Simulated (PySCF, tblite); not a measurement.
**C6H6BN: geometry, infrared bands and NMR shifts**

What infrared bands and NMR shifts should C6H6BN (`C#CC#C[BH2-][N+]#CC`) show?

Computed with tblite 0.8.0 and PySCF 2.14.0, with density-fitted response routines of our own, on a single molecule in the gas phase. Atoms count from 0, in the outputs and in this text.

**1. The starting structure**

14 atoms, charge 0, multiplicity 1; geometry from: force field or distance geometry start.

Bonds of the start (Å): C0–C1 1.21, C1–C2 1.40, C2–C3 1.21, C3–B4 1.55, B4–N5 1.49, N5–C6 1.15, C6–C7 1.46, C0–H8 1.06, B4–H9 1.19, B4–H10 1.19, C7–H11 1.11, C7–H12 1.11, C7–H13 1.10.

**2. Relaxing the molecule with GFN2-xTB**

Job settings and geometry (Å):

```
{"job": {"kind": "relax", "xc": "GFN2-xTB", "basis": "xTB"}, "charge": 0, "multiplicity": 1}
C      4.229400     1.888700     0.688800
C      3.336700     1.135800     0.361100
C      2.320900     0.237300     0.000800
C      1.431400    -0.511500    -0.329700
B      0.303600    -1.493600    -0.721800
N     -1.019800    -0.848300    -0.503600
C     -2.042000    -0.343200    -0.327300
C     -3.335400     0.292300    -0.094700
H      4.997800     2.555900     0.970800
H      0.413200    -1.769400    -1.877900
H      0.377700    -2.485700    -0.076000
H     -3.832300    -0.173800     0.787900
H     -3.988800     0.142600    -0.981700
H     -3.193100     1.372400     0.076100
```

Run with:

```sh
$ OMP_NUM_THREADS=1 python probes_run.py task.json out
```

This one command runs all jobs of the session in turn.

Standard output:

```text
step      E/eV     max force
  0    -541.33519    1.809
  1    -541.37549    2.164
  2    -541.41193    0.850
  3    -541.42620    0.630
  4    -541.42675    1.222
  5    -541.43969    0.292
  6    -541.44604    0.455
  7    -541.44970    0.890
  8    -541.45665    0.291
  9    -541.45860    0.150
 10    -541.46072    0.268
 11    -541.46173    0.190
 12    -541.46232    0.080
 13    -541.46254    0.050
 14    -541.46272    0.076
 15    -541.46290    0.065
 16    -541.46310    0.048
 17    -541.46334    0.046
 18    -541.46359    0.057
 19    -541.46382    0.055
 20    -541.46398    0.039
 21    -541.46407    0.020
 22    -541.46414    0.022
 23    -541.46418    0.021
 24    -541.46422    0.016
 25    -541.46424    0.015
 26    -541.46428    0.020
 27    -541.46432    0.023
 28    -541.46437    0.024
 29    -541.46441    0.017
 30    -541.46445    0.018
 31    -541.46450    0.033
 32    -541.46458    0.044
 33    -541.46467    0.039
 34    -541.46476    0.024
 35    -541.46482    0.027
 36    -541.46490    0.035
 37    -541.46505    0.061
 38    -541.46527    0.073
 39    -541.46554    0.056
 40    -541.46573    0.038
 41    -541.46585    0.031
 42    -541.46599    0.049
 43    -541.46619    0.067
 44    -541.46642    0.058
 45    -541.46658    0.025
 46    -541.46667    0.019
 47    -541.46674    0.027
 48    -541.46682    0.033
 49    -541.46690    0.026
 50    -541.46696    0.034
 51    -541.46703    0.034
 52    -541.46712    0.038
 53    -541.46729    0.055
 54    -541.46755    0.055
 55    -541.46783    0.043
 56    -541.46807    0.039
 57    -541.46830    0.039
 58    -541.46857    0.053
 59    -541.46886    0.047
 60    -541.46908    0.029
 61    -541.46920    0.030
 62    -541.46928    0.033
 63    -541.46936    0.020
 64    -541.46945    0.025
 65    -541.46949    0.017
 66    -541.46950    0.016
 67    -541.46951    0.004
```

Relaxation path: (not every step is listed)

```
step  energy from step 0 (eV)  largest force (eV/Å)
   0                   0.0000                1.8086
   1                  -0.0403                2.1639
   2                  -0.0767                0.8500
   3                  -0.0910                0.6296
   4                  -0.0916                1.2221
   5                  -0.1045                0.2917
   6                  -0.1109                0.4553
   7                  -0.1145                0.8898
   8                  -0.1215                0.2913
  13                  -0.1273                0.0496
  18                  -0.1284                0.0573
  23                  -0.1290                0.0211
  28                  -0.1292                0.0236
  33                  -0.1295                0.0385
  38                  -0.1301                0.0731
  43                  -0.1310                0.0672
  48                  -0.1316                0.0328
  53                  -0.1321                0.0547
  58                  -0.1334                0.0526
  62                  -0.1341                0.0329
  63                  -0.1342                0.0198
  64                  -0.1343                0.0248
  65                  -0.1343                0.0166
  66                  -0.1343                0.0156
  67                  -0.1343                0.0036
```

Distances of close pairs at the start and the end, largest changes first:

```csv
bond,before (Å),after (Å),change (Å)
C1–C2,1.403,1.360,-0.043
C6–C7,1.460,1.430,-0.030
C7–H11,1.115,1.090,-0.025
C7–H12,1.112,1.090,-0.022
C7–H13,1.103,1.090,-0.012
C0–H8,1.056,1.048,-0.008
C0–C1,1.213,1.205,-0.008
B4–H10,1.186,1.193,+0.007
```

The next job starts from the end point, and lists it.

**3. Harmonic vibrations with GFN2-xTB**

Job settings and geometry (Å):

```
{"job": {"kind": "ir", "xc": "GFN2-xTB", "basis": "xTB"}, "charge": 0, "multiplicity": 1}
C      3.975895     1.950987     0.703464
C      3.152694     1.136324     0.369747
C      2.211839     0.228422    -0.006327
C      1.382210    -0.586323    -0.346219
B      0.316805    -1.628512    -0.782156
N     -0.982715    -0.959401    -0.539715
C     -1.942655    -0.366953    -0.324393
C     -3.140882     0.367839    -0.061473
H      4.697829     2.654122     0.991795
H      0.353337    -1.867234    -1.951150
H      0.318922    -2.607352    -0.099298
H     -3.637890    -0.033955     0.821834
H     -3.813945     0.296640    -0.916211
H     -2.892122     1.414923     0.112959
```

Standard output:

```text
mode    cm-1     km/mol
  1       4.4      0.04
  2      35.5      5.16
  3     118.0      0.08
  4     120.4      1.14
  5     148.2      0.01
  6     205.8      0.06
  7     246.9      0.14
  8     318.0      1.47
  9     327.7      0.12
 10     376.3      3.86
 11     381.6      7.66
 12     408.5      3.09
 13     619.5     12.86
 14     627.2      9.22
 15     675.4      0.89
 16     687.3      7.58
 17     762.2      3.79
 18     913.1      5.34
 19     989.5     61.83
 20    1005.5      7.81
 21    1012.5     44.48
 22    1060.5    146.86
 23    1110.6     28.16
 24    1152.6     20.22
 25    1369.4     26.33
 26    1413.1     15.18
 27    1414.2     14.26
 28    2202.2      1.74
 29    2296.9     41.68
 30    2388.2     32.09
 31    2412.1    156.99
 32    2424.9    240.75
 33    3004.4      1.10
 34    3006.1      1.11
 35    3011.0      1.51
 36    3400.6      1.15
```

Which atoms move in the most intense modes:

```csv
cm⁻¹,km/mol,atoms
990,61.8,"H13 27 %, C7 13 %, H9 13 %, H12 11 %"
1012,44.5,"H10 25 %, H9 21 %, H13 13 %"
1060,146.9,"N5 32 %, C7 29 %, C6 15 %"
1111,28.2,"C3 23 %, C2 19 %, H9 14 %, H10 14 %"
2297,41.7,"C2 45 %, C3 31 %, C1 18 %"
2388,32.1,"C6 54 %, N5 36 %"
2412,157.0,"H9 50 %, H10 40 %"
2425,240.8,"H10 49 %, H9 38 %"
```

**4. Nuclear shieldings: PBE0/pcSseg-1**

Settings changed since step 3:

```diff
@@ -1,2 +1,2 @@
-{"job": {"kind": "ir", "xc": "GFN2-xTB", "basis": "xTB"}, "charge": 0, "multiplicity": 1}
+{"job": {"kind": "nmr", "xc": "PBE0", "basis": "pcSseg-1"}, "charge": 0, "multiplicity": 1}
 C      3.975895     1.950987     0.703464
```

With the program's defaults for keys left out, this is: GIAO PBE0/pcSseg-1 NMR shielding, non-relativistic, gas phase.

Standard output:

```text
coarse grid: 12384 points
cycle   1  E = -311.1564277967  dE =  1.281e+00  |g| = 5.199e-01  |ddm| = 3.725e+00
cycle   2  E = -310.9954197096  dE =  1.610e-01  |g| = 9.899e-01  |ddm| = 1.303e+00
cycle   3  E = -311.2276549579  dE = -2.322e-01  |g| = 2.215e-01  |ddm| = 7.685e-01
cycle   4  E = -311.2384805449  dE = -1.083e-02  |g| = 5.878e-02  |ddm| = 2.007e-01
cycle   5  E = -311.2391086700  dE = -6.281e-04  |g| = 3.571e-02  |ddm| = 6.587e-02
cycle   6  E = -311.2394217037  dE = -3.130e-04  |g| = 7.410e-03  |ddm| = 2.875e-02
cycle   7  E = -311.2394349752  dE = -1.327e-05  |g| = 9.741e-04  |ddm| = 6.209e-03
cycle   8  E = -311.2394352226  dE = -2.474e-07  |g| = 2.538e-04  |ddm| = 1.325e-03
final grid: 121680 points
cycle   9  E = -311.2868613557  dE = -3.519e-05  |g| = 5.886e-03  |ddm| = 9.703e-02
cycle  10  E = -311.2868624818  dE = -1.126e-06  |g| = 5.749e-03  |ddm| = 1.188e-02
cycle  11  E = -311.2868697998  dE = -7.318e-06  |g| = 2.096e-03  |ddm| = 5.316e-03
cycle  12  E = -311.2868708058  dE = -1.006e-06  |g| = 3.504e-04  |ddm| = 1.476e-03
cycle  13  E = -311.2868708344  dE = -2.859e-08  |g| = 1.350e-04  |ddm| = 3.604e-04
cycle  14  E = -311.2868708380  dE = -3.582e-09  |g| = 7.178e-05  |ddm| = 1.330e-04
cycle  15  E = -311.2868708393  dE = -1.263e-09  |g| = 7.898e-06  |ddm| = 5.443e-05
cycle  16  E = -311.2868708393  dE = -1.114e-11  |g| = 5.307e-06  |ddm| = 1.178e-05
converged SCF energy = -311.2868708393

GIAO shielding tensors (ppm)
atom      isotropic    diamagn.    paramagn.     s11        s22        s33       span
  0 C      119.158     264.214    -145.056     43.247     49.515    264.713    221.467
  1 C      110.737     246.588    -135.850     20.126     21.109    290.978    270.852
  2 C       98.662     248.588    -149.927     20.678     21.789    253.518    232.840
  3 C       90.116     261.111    -170.995    -16.927    -11.870    299.146    316.073
  4 B      139.785     190.812     -51.027    129.856    134.619    154.879     25.022
  5 N       39.363     333.264    -293.901   -111.540   -107.345    336.975    448.515
  6 C       68.437     271.137    -202.699    -21.815    -21.400    248.527    270.341
  7 C      185.016     248.498     -63.482    176.955    177.088    201.005     24.050
  8 H       30.638      34.935      -4.297     25.348     25.351     41.215     15.867
  9 H       29.230      28.540       0.690     25.640     29.601     32.449      6.809
 10 H       29.243      28.776       0.467     25.649     29.605     32.474      6.825
 11 H       29.290      26.027       3.263     24.417     26.991     36.460     12.043
 12 H       29.312      24.592       4.720     24.430     26.951     36.556     12.126
 13 H       29.190      29.104       0.087     24.303     27.459     35.809     11.506
```

Wall time 18 s (1 thread of Arm Neoverse V2, shared host); peak memory 0.94 GiB.

The references, computed at this level on geometries of the same kind, shield at (ppm): 1H TMS 31.72, 13C TMS 186.9, 15N NH3 267.7, 11B BF3·OEt2 100.1. Their shielding less the atom's gives the shift. The references are single molecules in the gas phase, so shifts against H2O, NH3, PH3, H3PO4 or CFCl3 are not on the usual liquid scales and can be off by tens of ppm. Atoms listed in one row are averaged.

| atoms | environment | σ (ppm) | δ (ppm) | δ scaled to CDCl3 |
| --- | --- | --- | --- | --- |
| C6 | nitrilium-type carbon | 68.4 | 118.5 | 113.7 |
| C3 | alkyne carbon | 90.1 | 96.8 | 92.6 |
| C2 | alkyne carbon | 98.7 | 88.3 | 84.2 |
| C1 | alkyne carbon | 110.7 | 76.2 | 72.4 |
| C0 | terminal alkyne carbon | 119.2 | 67.8 | 64.2 |
| C7 | methyl carbon α to a nitrile | 185.0 | 1.9 | -0.1 |
| H9, H10 | hydrogen on a boron bonded to C, N | 29.24 | 2.48 | – |
| H11, H12, H13 | hydrogen on a methyl carbon α to a nitrile | 29.26 | 2.45 | 2.42 |
| H8 | hydrogen on a terminal alkyne carbon | 30.64 | 1.08 | 1.12 |
| B4 | boron bonded to C, N, 2 H | 139.8 | -39.7 | – |
| N5 | donor nitrogen of a Lewis adduct | 39.4 | 228.4 | – |

The scaled column applies a straight-line fit of computed shieldings to shifts measured in CDCl3 (root-mean-square error 0.16 ppm for H, 1.9 ppm for C).

Charges from the same density, by scheme (e):

| atoms | Mulliken | IAO | Hirshfeld | ESP fit |
| --- | --- | --- | --- | --- |
| C0 | -0.48 | -0.24 | -0.11 | -0.52 |
| C1 | 0.21 | -0.02 | -0.05 | 0.23 |
| C2 | 0.12 | -0.10 | -0.08 | -0.25 |
| C3 | -0.19 | -0.07 | -0.09 | -0.01 |
| B4 | 0.06 | -0.27 | -0.03 | -0.04 |
| N5 | -0.28 | 0.04 | 0.01 | -0.18 |
| C6 | 0.21 | 0.24 | 0.19 | 0.47 |
| C7 | -0.19 | -0.46 | -0.06 | -0.58 |

Mayer bond orders: C0–C1 2.25, C1–C2 0.92, C2–C3 2.23, C3–B4 0.96, B4–N5 0.72, N5–C6 2.62, C6–C7 1.05.

**5. Outcome**

| quantity | value |
| --- | --- |
| strongest single infrared mode (GFN2-xTB) | 2425 cm⁻¹, 241 km/mol |
| zero-point energy (GFN2-xTB) | 59.5 kcal/mol |
| 13C shifts against TMS (PBE0/pcSseg-1) | 118.5, 96.8, 88.3, 76.2, 67.8, 1.9 ppm |
| 1H shifts against TMS (PBE0/pcSseg-1, means over atoms taken as alike) | 2.48, 2.45, 1.08 ppm |
| 11B shifts against BF3·OEt2 (PBE0/pcSseg-1) | -39.7 ppm |
| 15N shifts against NH3 (PBE0/pcSseg-1) | 228.4 ppm |

**Reading.** The optimisation took 67 steps and gained 0.134 eV; among the close pairs (by a distance rule), C1–C2 changed most, from 1.403 to 1.360 Å. No mode is imaginary among the 36: a minimum at this level. The strongest single mode, at 2425 cm⁻¹, moves mainly H10 and H9. GFN2-xTB is a fitted tight-binding method: band positions and strengths are rough. Its intensities can rank the bands wrongly. At PBE0/pcSseg-1: The largest span, 449 ppm, is at N5, where the paramagnetic term is -294 ppm.
